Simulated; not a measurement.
**AlPt: from a guess to a relaxed structure**

Aim: relax a trial structure of AlPt and see where it ends.

Method: DFT PBE, scalar-relativistic, plane waves, PAW.

## Step 1: Starting point

It takes space group F-43m (No. 216, cubic). The conventional cell has a = 4.989 Å, b = 4.989 Å, c = 4.989 Å, α = 90.00°, β = 90.00°, γ = 90.00°. Al (site symmetry -43m) is surrounded by 4 Pt at 2.16 Å. Pt (site symmetry -43m) has 4 Al at 2.16 Å in its first shell of neighbours.

Coordinates:

```cif
data_structure
_symmetry_space_group_name_H-M 'P 1'
_symmetry_Int_Tables_number 1
_cell_length_a 3.5275
_cell_length_b 3.5275
_cell_length_c 3.5275
_cell_angle_alpha 60.000
_cell_angle_beta 60.000
_cell_angle_gamma 60.000
_cell_volume 31.04
loop_
_atom_site_label
_atom_site_type_symbol
_atom_site_fract_x
_atom_site_fract_y
_atom_site_fract_z
_atom_site_occupancy
Al1 Al 0.00000 0.00000 0.00000 1
Pt1 Pt 0.75000 0.75000 0.75000 1
```

A structure generator made this guess: species swapped into a database cell of CuBr (F-43m, No. 216), with Al on the Cu sites and Pt on the Br sites. Its size is a rough estimate.

## Step 2: A first look at the guess

input.yaml

```yaml
crystal:
  lattice:
    - [0.0, 2.49432902, 2.49432902]
    - [2.49432902, 0.0, 2.49432902]
    - [2.49432902, 2.49432902, 0.0]
  atoms:
    - { symbol: Al, position: [0.0, 0.0, 0.0] }
    - { symbol: Pt, position: [0.75, 0.75, 0.75] }
basis:
  ecutwfc: 420
kpoints:
  mp_grid: { grid: [6, 6, 6] }
hamiltonian:
  xc: pbe
scf:
  occupations: { method: gaussian, width: 0.1 }
  lower_state_search: "off"
output:
  forces: true
  stress: true
  eigenvalues: true
```

Started as:

```bash
$ dft run input.yaml --threads 1 --pin off --max-ram 2560MiB --backend cpu --events-out ev --progress --plain --runs-dir out
```

What it wrote:

```text
[... 32 lines left out ...]
SCF 1 converged in 6 iterations: F = -13059.312097 eV  dr2 = 4.63e-9
SCF converged after 6 iterations
Free energy (F): -13059.312097 eV
Harris-Foulkes:  -13059.312097 eV  (|F-HF|=9.11e-10)
Internal energy: -13059.306703 eV  (E = F + TS)
E sigma→0 (E₀):  -13059.309400 eV
Entropy (-TS):   -0.005394 eV (-2.697 meV/atom)
Fermi energy:    14.838246 eV
--- Per-component energies (eV) ---
  E_band       = -258.310392
  E_kinetic    = 679.082586
  E_local      = -2269.487594  (includes V_loc(G=0)·N_el)
  E_nonlocal   = 214.498740
  E_hartree    = 877.961236
  E_xc         = -307.221829
  E_vxc        = -339.029650  (∫ρ·V_xc dr)
  E_paw        = -9925.665201  (= ΣΔE_a)
  E_vpaw       = -299.299271  (= ΣTr[D̂ρ^β])
  E_aug_tail   = 0.000199  (compensation charges beyond the density's cutoff)
  E_ewald      = -2328.474840
  E_smearing   = -0.005394  (= −TS)
  E_closure    = 0.000000  (closes the sum)
  Σ components = -13059.312097   (vs F -13059.312097, Δ=0.00e0)
--- Forces (eV/Å), atoms counted from 1 ---
  atom   1  Al     0.00000000     0.00000000     0.00000000
  atom   2  Pt    -0.00000000     0.00000000    -0.00000000
  max |Σ_I F_I| component: 1.02e-16 eV/Å
--- Stress (GPa, compression-positive) ---
       65.021008       0.000000       0.000000
        0.000000      65.021008      -0.000000
        0.000000      -0.000000      65.021008
  P = ⅓ Tr σ = 65.0210 GPa (650.210 kbar)
--- Band table (eV; the first three rows and the last of 16) ---
  k-point 0: bands = ["-83.6615", "-38.0198", "-38.0198", "-38.0198", "4.7832", "9.8839", "9.8839", "9.8839", "11.2675", "11.2675", "23.3253", "23.3253", "23.3253", "25.5782", "27.1040"]
  k-point 1: bands = ["-83.6614", "-38.0263", "-38.0206", "-38.0206", "5.3384", "9.7837", "10.0370", "10.0370", "11.2319", "11.2319", "20.1535", "23.2202", "23.2202", "25.3446", "26.6101"]
  k-point 2: bands = ["-83.6613", "-38.0395", "-38.0223", "-38.0223", "6.6976", "9.8830", "10.1454", "10.1454", "11.4692", "11.4692", "15.7176", "22.0613", "22.0613", "23.9510", "26.5386"]
  k-point 15: bands = ["-83.6611", "-38.0421", "-38.0328", "-38.0285", "8.7409", "9.0814", "10.4861", "11.2466", "11.6593", "13.0817", "14.1375", "16.3481", "17.5152", "24.8113", "25.9623"]
```

Wall time 2.2 s (1 thread of Intel Xeon at 2.50GHz (Skylake/Cascade Lake), shared host); peak memory 0.3 GiB.

From the probe: pressure 65.0 GPa, largest force 0.00 eV/Å, gap on this mesh none (metal). A cheap, loose relaxation comes first.

## Step 3: Rough relaxation on the coarse mesh

input.yaml, as its differences from that of step 2:

```diff
@@ -21 +21,6 @@
   eigenvalues: true
+relax:
+  adjacent_minimum: "off"
+  f_tol: 0.04
+  max_steps: 70
+  cell: { stress_tol: 0.4 }
```

Started as:

```bash
$ dft run input.yaml --threads 1 --pin off --max-ram 2560MiB --backend cpu --events-out ev --progress --plain --runs-dir out
```

What it wrote:

```text
Warning: RAYON_NUM_THREADS=1 ignored (pool sized by the plan → 1); use --threads N
Engine: dft, x86_64-unknown-linux-gnu
Pseudopotentials: kind: paw
Pseudopotential: Al, paw, valence charge 3, recommended cutoff 420 eV (normal), Al.paw
Pseudopotential: Pt, paw, valence charge 18, recommended cutoff 420 eV (normal), Pt.paw
Functional definition: PBE
  parameter kappa = 0.804
  parameter beta = 0.06672455060314922
  exchange = pbe_x(kappa = kappa, mu = beta*pi^2/3)
  correlation = pbe_c(beta = beta)
Crystal: 2 atoms, lattice volume = 31.038 Å³
Basis set: ecut = 420 eV, 609 PW (Γ), exchange–correlation on 48×48×48 points (8 copies of the dense FFT grid, shifted against one another)
Bands: 15, of which v1, the nominal top of the filled ones, is band 11 counted from 1 (10 counted from 0)
Symmetry: 24 space group operations
Space group: F-43m (ITA 216), of the structure as read, at distance tolerance 3.1e-5 Å
k-points: 16 of 216 (time reversal used)
Non-local potential: Al, projectors of the file, l = 0: 2, l = 1: 2, l = 2: 1
Non-local potential: Pt, projectors of the file, l = 0: 3, l = 1: 2, l = 2: 2, l = 3: 1
PAW form: soft (Blöchl's): semilocal exchange-correlation on the pseudo side does not see the compensation charge
PAW one-centre angular grid: Al, 110 points (default); XC on 64 Gauss nodes
PAW one-centre angular grid: Pt, 590 points (default); XC on 64 Gauss nodes
Initial density: superposition of atomic densities (neutral atoms: chi_scale 0, normalization atom), corrected by the library's trained network
Initial wavefunctions: pseudopotential atomic-orbital guess
Functional: x = pbe(κ = 0.804, μ = 0.2195149727645171), c = pbe(β = 0.06672455060314922)
SCF iter   1: F=—  HF=-13059.312126 eV  |F-HF|=—  |Δ(HF+E_count)|=         —  Δρ=2.65e-3  dr2=2.61e-3  ethr=1.77e-3  ⟨swp⟩=5.1  Hψ=1294  notcnv=0
preconditioner: auto → none  [insulator: Δε(μ)=0.515 eV  Ē_g=11.248 eV  σ=0.100 eV  W_gap=0.71  n_scr=14 (ndim 8)  ℏωp=24.0 eV  f_vac=0.000  D(μ)=1.08/eV (n_scr^D=8)  ε∞_Penn≈5.6]
SCF iter   2: F=—  HF=-13059.312556 eV  |F-HF|=—  |Δ(HF+E_count)|=   4.31e-4  Δρ=1.59e-3  dr2=7.79e-4  ethr=1.24e-5  ⟨swp⟩=2.1  Hψ=478  notcnv=0
SCF iter   3: F=—  HF=-13059.312274 eV  |F-HF|=—  |Δ(HF+E_count)|=   2.82e-4  Δρ=6.13e-4  dr2=7.81e-5  ethr=3.71e-6  ⟨swp⟩=2.1  Hψ=333  notcnv=0
SCF iter   4: F=—  HF=-13059.312102 eV  |F-HF|=—  |Δ(HF+E_count)|=   1.72e-4  Δρ=1.52e-4  dr2=3.49e-6  ethr=3.72e-7  ⟨swp⟩=2.2  Hψ=322  notcnv=0
iter 5 did not close the SCF: its close was put off for the readings that it lacked (scf_convergence_deferred on its scf_iter line)
SCF iter   5: F=-13059.312097 eV  HF=-13059.312097 eV  |F-HF|=8.36e-8  |Δ(HF+E_count)|=   5.82e-6  Δρ=2.21e-5  dr2=8.83e-8  ethr=1.66e-8  ⟨swp⟩=2.6  Hψ=359  notcnv=0
SCF iter   6: F=-13059.312097 eV  HF=-13059.312097 eV  |F-HF|=9.28e-10  |Δ(HF+E_count)|=   5.88e-8  Δρ=5.13e-6  dr2=4.63e-9  ethr=4.20e-10  ⟨swp⟩=4.0  Hψ=917  notcnv=0
SCF 1 converged in 6 iterations: F = -13059.312097 eV  dr2 = 4.63e-9
relax step   1: F+E_penalty+E_count = -13059.31209656 eV  Δ(F+E_penalty+E_count) = +0.000e0 eV  max|allowed force component| = 8.558e-17 eV/Å  Δτ_max = 0.0000 Å  P = +65.021 GPa  Ω = 31.038 Å³  (6 SCF iters, dr2 threshold 1.00e-7 eV, accepted)
Crystal: 2 atoms, lattice volume = 35.802 Å³
Basis set: ecut = 420 eV, 725 PW (Γ), exchange–correlation on 48×48×48 points (8 copies of the dense FFT grid, shifted against one another)
Initial density: handed on by an earlier stage of this run
Initial wavefunctions: those handed on with the density
iter 1 solved again at ethr=1.25e-4 eV; its pass at ethr=3.10e-3 eV (dr2=2.63e-2 eV) is discarded
SCF iter   1: F=—  HF=-13060.642723 eV  |F-HF|=—  |Δ(HF+E_count)|=         —  Δρ=9.95e-3  dr2=2.65e-2  ethr=1.25e-4  ⟨swp⟩=1.0  Hψ=1699  notcnv=0
preconditioner: auto → none  [insulator: Δε(μ)=0.520 eV  Ē_g=10.198 eV  σ=0.100 eV  W_gap=0.71  n_scr=14 (ndim 8)  ℏωp=22.4 eV  f_vac=0.000  D(μ)=1.08/eV (n_scr^D=8)  ε∞_Penn≈5.8]
SCF iter   2: F=—  HF=-13060.633152 eV  |F-HF|=—  |Δ(HF+E_count)|=   9.57e-3  Δρ=4.59e-3  dr2=4.42e-3  ethr=1.25e-4  ⟨swp⟩=1.8  Hψ=307  notcnv=0
SCF iter   3: F=—  HF=-13060.631399 eV  |F-HF|=—  |Δ(HF+E_count)|=   1.75e-3  Δρ=3.81e-4  dr2=3.64e-5  ethr=2.11e-5  ⟨swp⟩=2.0  Hψ=324  notcnv=0
SCF iter   4: F=—  HF=-13060.631454 eV  |F-HF|=—  |Δ(HF+E_count)|=   5.47e-5  Δρ=1.12e-4  dr2=3.54e-6  ethr=1.73e-7  ⟨swp⟩=2.8  Hψ=407  notcnv=0
iter 5 did not close the SCF: its close was put off for the readings that it lacked (scf_convergence_deferred on its scf_iter line)
SCF iter   5: F=-13060.631454 eV  HF=-13060.631454 eV  |F-HF|=4.96e-8  |Δ(HF+E_count)|=   4.38e-7  Δρ=1.52e-5  dr2=4.19e-8  ethr=1.69e-8  ⟨swp⟩=2.4  Hψ=344  notcnv=0
SCF iter   6: F=-13060.631454 eV  HF=-13060.631454 eV  |F-HF|=2.04e-10  |Δ(HF+E_count)|=   5.46e-8  Δρ=1.16e-6  dr2=2.82e-10  ethr=1.99e-10  ⟨swp⟩=1.8  Hψ=771  notcnv=0
SCF 2 converged in 6 iterations: F = -13060.631454 eV  dr2 = 2.82e-10
relax step   2: F+E_penalty+E_count = -13060.63145403 eV  Δ(F+E_penalty+E_count) = -1.319e0 eV  max|allowed force component| = 2.082e-17 eV/Å  Δτ_max = 0.0000 Å  P = +27.785 GPa  Ω = 35.802 Å³  energy of the carried Pulay correction = -2.169e-3 eV  (6 SCF iters, dr2 threshold 2.00e-7 eV, accepted)
Crystal: 2 atoms, lattice volume = 40.415 Å³
Basis set: ecut = 420 eV, 749 PW (Γ), exchange–correlation on 48×48×48 points (8 copies of the dense FFT grid, shifted against one another)
iter 1 solved again at ethr=1.52e-4 eV; its pass at ethr=3.10e-3 eV (dr2=3.19e-2 eV) is discarded
SCF iter   1: F=—  HF=-13061.128799 eV  |F-HF|=—  |Δ(HF+E_count)|=         —  Δρ=8.96e-3  dr2=3.35e-2  ethr=1.52e-4  ⟨swp⟩=1.0  Hψ=1543  notcnv=0
preconditioner: auto → none  [insulator: Δε(μ)=0.521 eV  Ē_g=9.345 eV  σ=0.100 eV  W_gap=0.71  n_scr=14 (ndim 8)  ℏωp=21.1 eV  f_vac=0.000  D(μ)=1.08/eV (n_scr^D=8)  ε∞_Penn≈6.1]
SCF iter   2: F=—  HF=-13061.119557 eV  |F-HF|=—  |Δ(HF+E_count)|=   9.24e-3  Δρ=3.88e-3  dr2=4.51e-3  ethr=1.52e-4  ⟨swp⟩=1.5  Hψ=293  notcnv=0
SCF iter   3: F=—  HF=-13061.118223 eV  |F-HF|=—  |Δ(HF+E_count)|=   1.33e-3  Δρ=3.88e-4  dr2=3.98e-5  ethr=2.15e-5  ⟨swp⟩=2.0  Hψ=320  notcnv=0
SCF iter   4: F=—  HF=-13061.118338 eV  |F-HF|=—  |Δ(HF+E_count)|=   1.15e-4  Δρ=1.00e-4  dr2=2.45e-6  ethr=1.90e-7  ⟨swp⟩=2.4  Hψ=370  notcnv=0
iter 5 did not close the SCF: its close was put off for the readings that it lacked (scf_convergence_deferred on its scf_iter line)
SCF iter   5: F=-13061.118339 eV  HF=-13061.118339 eV  |F-HF|=2.29e-8  |Δ(HF+E_count)|=   1.13e-6  Δρ=1.41e-5  dr2=8.15e-8  ethr=1.17e-8  ⟨swp⟩=2.0  Hψ=344  notcnv=0
SCF iter   6: F=-13061.118339 eV  HF=-13061.118339 eV  |F-HF|=4.14e-9  |Δ(HF+E_count)|=   1.55e-8  Δρ=3.88e-6  dr2=5.83e-9  ethr=3.88e-10  ⟨swp⟩=2.0  Hψ=837  notcnv=0
SCF 3 converged in 6 iterations: F = -13061.118339 eV  dr2 = 5.83e-9
relax step   3: F+E_penalty+E_count = -13061.11833929 eV  Δ(F+E_penalty+E_count) = -4.869e-1 eV  max|allowed force component| = 9.957e-18 eV/Å  Δτ_max = 0.0000 Å  P = +7.988 GPa  Ω = 40.415 Å³  energy of the carried Pulay correction = -3.995e-3 eV  (6 SCF iters, dr2 threshold 2.00e-7 eV, accepted)
[... 12 lines left out ...]
relax step   4: F+E_penalty+E_count = -13061.18218545 eV  Δ(F+E_penalty+E_count) = -6.385e-2 eV  max|allowed force component| = 1.156e-17 eV/Å  Δτ_max = 0.0000 Å  P = +1.622 GPa  Ω = 42.627 Å³  energy of the carried Pulay correction = -4.791e-3 eV  (6 SCF iters, dr2 threshold 2.00e-7 eV, accepted)
[... 12 lines left out ...]
relax step   5: F+E_penalty+E_count = -13061.18522841 eV  Δ(F+E_penalty+E_count) = -3.043e-3 eV  max|allowed force component| = 6.939e-18 eV/Å  Δτ_max = 0.0000 Å  P = -0.029 GPa  Ω = 43.293 Å³  energy of the carried Pulay correction = -5.022e-3 eV  (6 SCF iters, dr2 threshold 2.00e-7 eV, accepted)
[... 12 lines left out ...]
relax step   6: F+E_penalty+E_count = -13061.21270620 eV  Δ(F+E_penalty+E_count) = -2.748e-2 eV  max|allowed force component| = 1.388e-17 eV/Å  Δτ_max = 0.0000 Å  P = +1.058 GPa  Ω = 43.293 Å³  stress off target by 1.06e0 GPa  SCF on the basis re-selected at this cell (its energy is not comparable with the rows above)  (6 SCF iters)
[... 14 lines left out ...]
relax step   7: F+E_penalty+E_count = -13061.21420853 eV  Δ(F+E_penalty+E_count) = -1.502e-3 eV  max|allowed force component| = 6.939e-18 eV/Å  Δτ_max = 0.0000 Å  P = +0.155 GPa  Ω = 43.729 Å³  energy of the carried Pulay correction = -1.340e-4 eV  (6 SCF iters, dr2 threshold 2.00e-7 eV, accepted)
iter 1 solved again at ethr=2.28e-7 eV; its pass at ethr=3.10e-3 eV (dr2=4.78e-5 eV) is discarded
SCF iter   1: F=—  HF=-13061.214344 eV  |F-HF|=—  |Δ(HF+E_count)|=         —  Δρ=1.72e-5  dr2=2.73e-8  ethr=2.28e-7  ⟨swp⟩=2.9  Hψ=1875  notcnv=0
eigensolver tolerance schedule: the retry pair's looser diagonalisation over-reported the residual by 1749.92 of it (diagonalisation noise at 0.15 of the residual, at the tolerance the schedule requests for it); recorded, not acted on — ethr = c·dr2/N_el stays at c = 1.0e-1
preconditioner: auto → none  [insulator: Δε(μ)=0.477 eV  Ē_g=8.748 eV  σ=0.100 eV  W_gap=0.71  n_scr=14 (ndim 8)  ℏωp=20.2 eV  f_vac=0.000  D(μ)=1.08/eV (n_scr^D=8)  ε∞_Penn≈6.4]
SCF iter   2: F=—  HF=-13061.214318 eV  |F-HF|=—  |Δ(HF+E_count)|=   2.61e-5  Δρ=8.10e-6  dr2=5.67e-9  ethr=1.30e-10  ⟨swp⟩=2.1  Hψ=402  notcnv=0
iter 3 did not close the SCF: its close was put off for the readings that it lacked (scf_convergence_deferred on its scf_iter line)
SCF iter   3: F=-13061.214318 eV  HF=-13061.214318 eV  |F-HF|=1.18e-9  |Δ(HF+E_count)|=   5.03e-9  Δρ=3.05e-6  dr2=6.45e-10  ethr=2.70e-11  ⟨swp⟩=1.8  Hψ=375  notcnv=0
iter 4 did not close the SCF: its close was put off for the readings that it lacked (scf_convergence_deferred on its scf_iter line)
SCF iter   4: F=-13061.214318 eV  HF=-13061.214318 eV  |F-HF|=7.28e-12  |Δ(HF+E_count)|=   1.29e-9  Δρ=1.62e-7  dr2=4.61e-12  ethr=3.07e-12  ⟨swp⟩=2.0  Hψ=397  notcnv=0
iter 5 did not close the SCF: its close was put off for the readings that it lacked (scf_convergence_deferred on its scf_iter line)
SCF iter   5: F=-13061.214318 eV  HF=-13061.214318 eV  |F-HF|=5.46e-12  |Δ(HF+E_count)|=  1.27e-11  Δρ=2.46e-8  dr2=2.20e-13  ethr=1.00e-12  ⟨swp⟩=1.0  Hψ=240  notcnv=0
iter 6 did not close the SCF: its close was put off for the readings that it lacked (scf_convergence_deferred on its scf_iter line)
SCF iter   6: F=-13061.214318 eV  HF=-13061.214318 eV  |F-HF|=5.46e-12  |Δ(HF+E_count)|=  3.64e-12  Δρ=3.12e-9  dr2=1.65e-15  ethr=1.00e-12  ⟨swp⟩=1.0  Hψ=240  notcnv=0
SCF iter   7: F=-13061.214318 eV  HF=-13061.214318 eV  |F-HF|=3.64e-12  |Δ(HF+E_count)|=  3.64e-12  Δρ=2.95e-10  dr2=2.67e-17  ethr=1.00e-12  ⟨swp⟩=1.0  Hψ=544  notcnv=0
SCF 8 converged in 7 iterations: F = -13061.214318 eV  dr2 = 2.67e-17
relax step   8: F+E_penalty+E_count = -13061.21431837 eV  Δ(F+E_penalty+E_count) = -1.098e-4 eV  max|allowed force component| = 6.939e-18 eV/Å  Δτ_max = 0.0000 Å  P = +0.152 GPa  Ω = 43.729 Å³  stress off target by 1.52e-1 GPa  SCF on the basis re-selected at this cell (its energy is not comparable with the rows above)  (7 SCF iters)
basis re-selected at this cell: Δ(F+E_penalty+E_count) = -1.098e-4 eV, ΔP = -0.003 GPa vs the last step (what re-selecting the basis moved, of the pressure what is left beyond the Pulay correction that the steps carried, after the strain that the cell walked since its last selection, with what the two solves' SCF thresholds leave and, on support functions, any second-order correction that the steps lacked; it is no measure of the basis error at this ecutwfc). This SCF's stress stands 1.52e-1 GPa from its target on what of the cell is left free (relax.cell.stress_tol is 4.00e-1 GPa) and its largest allowed force component is 6.94e-18 eV/Å (relax.f_tol is 4.00e-2 eV/Å): within both
SCF converged after 7 iterations
Free energy (F): -13061.214318 eV
Harris-Foulkes:  -13061.214318 eV  (|F-HF|=3.64e-12)
Internal energy: -13061.208913 eV  (E = F + TS)
E sigma→0 (E₀):  -13061.211616 eV
Entropy (-TS):   -0.005406 eV (-2.703 meV/atom)
Fermi energy:    9.094735 eV
--- Per-component energies (eV) ---
  E_band       = -356.567469
  E_kinetic    = 662.782340
  E_local      = -2664.141472  (includes V_loc(G=0)·N_el)
  E_nonlocal   = 211.053001
  E_hartree    = 1030.106074
  E_xc         = -301.246119
  E_vxc        = -331.172958  (∫ρ·V_xc dr)
  E_paw        = -9922.712371  (= ΣΔE_a)
  E_vpaw       = -295.300722  (= ΣTr[D̂ρ^β])
  E_aug_tail   = 0.000196  (compensation charges beyond the density's cutoff)
  E_ewald      = -2077.050561
  E_smearing   = -0.005406  (= −TS)
  E_closure    = 0.000000  (closes the sum)
  Σ components = -13061.214318   (vs F -13061.214318, Δ=0.00e0)
--- Forces (eV/Å), atoms counted from 1 ---
  atom   1  Al     0.00000000     0.00000000     0.00000000
  atom   2  Pt     0.00000000     0.00000000     0.00000000
  max |Σ_I F_I| component: 1.53e-16 eV/Å
--- Stress (GPa, compression-positive) ---
        0.151737       0.000000       0.000000
        0.000000       0.151737       0.000000
        0.000000       0.000000       0.151737
  P = ⅓ Tr σ = 0.1517 GPa (1.517 kbar)
--- Band table (eV; the first three rows and the last of 16) ---
  k-point 0: bands = ["-88.6316", "-42.8904", "-42.8904", "-42.8904", "1.2283", "5.6524", "5.6524", "5.6524", "6.7028", "6.7028", "16.5853", "16.5853", "16.5853", "17.7438", "17.7438"]
  k-point 1: bands = ["-88.6316", "-42.8917", "-42.8906", "-42.8906", "1.6292", "5.5808", "5.7526", "5.7526", "6.6844", "6.6844", "13.3803", "15.8391", "15.8391", "17.3848", "18.3319"]
  k-point 2: bands = ["-88.6315", "-42.8942", "-42.8910", "-42.8910", "2.6350", "5.6356", "5.8628", "5.8628", "6.7916", "6.7916", "9.7540", "14.7113", "14.7113", "16.8741", "18.7101"]
  k-point 15: bands = ["-88.6315", "-42.8948", "-42.8931", "-42.8923", "4.2324", "5.2538", "6.2116", "6.4946", "6.8165", "7.4722", "8.6644", "10.3168", "11.2185", "17.3773", "18.0965"]
--- Relaxed structure (6 steps of the walk, 6 accepted, 2 SCFs on fresh bases) ---
  F+E_penalty+E_count = -13061.21431837 eV   max|allowed force component| = 6.939e-18 eV/Å   (the final SCF, on the basis selected at the relaxed cell)
  cell:  # Å, volume = 43.7285 Å³
    - [-1.995936857477361e-34, 2.7962643160528806, 2.7962643160528806]
    - [2.7962643160528806, 1.258768019198423e-32, 2.7962643160528806]
    - [2.7962643160528806, 2.7962643160528806, 6.575141266526868e-33]
  atoms:
    - { symbol: Al, position: [2.2262892993629732e-33, -2.277764196458071e-33, -1.0938415632708249e-33] }
    - { symbol: Pt, position: [0.7500000000000001, 0.7500000000000001, 0.7500000000000001] }
```

It took 18 s on 1 thread of Intel Xeon at 2.50GHz (Skylake/Cascade Lake), shared host; peak memory 0.33 GiB.

The steps of the relaxation:

```
step  E - E(step 1) (eV/cell)  largest force component (eV/Å)  pressure (GPa)  volume (Å³)
   1                   0.0000                          0.0000           65.02        31.04
   2                  -1.3194                          0.0000           27.79        35.80
   3                  -1.8062                          0.0000            7.99        40.41
   4                  -1.8701                          0.0000            1.62        42.63
   5                  -1.8731                          0.0000           -0.03        43.29
   6                  -1.9006                          0.0000            1.06        43.29
   7                  -1.9021                          0.0000            0.16        43.73
   8                  -1.9022                          0.0000            0.15        43.73
```

Step 1 is the start. Steps 6, 8 each repeat the geometry before them on a plane-wave basis chosen anew, so the energy can jump there without any move.

Lengths and angles in the start's conventional setting:

|  | before | after | change |
| --- | --- | --- | --- |
| a (Å) | 4.989 | 5.593 | +12.1 % |
| b (Å) | 4.989 | 5.593 | +12.1 % |
| c (Å) | 4.989 | 5.593 | +12.1 % |
| volume (Å³/atom) | 15.52 | 21.86 | +40.9 % |
| shortest distance (Å) | 2.160 | 2.422 | +12.1 % |
| space group (0.01 Å) | F-43m | F-43m | same |

Forces and stress were held to the start's 24 operations: a distortion of lower symmetry was not tested.

(Continued in part 2 of 2.)
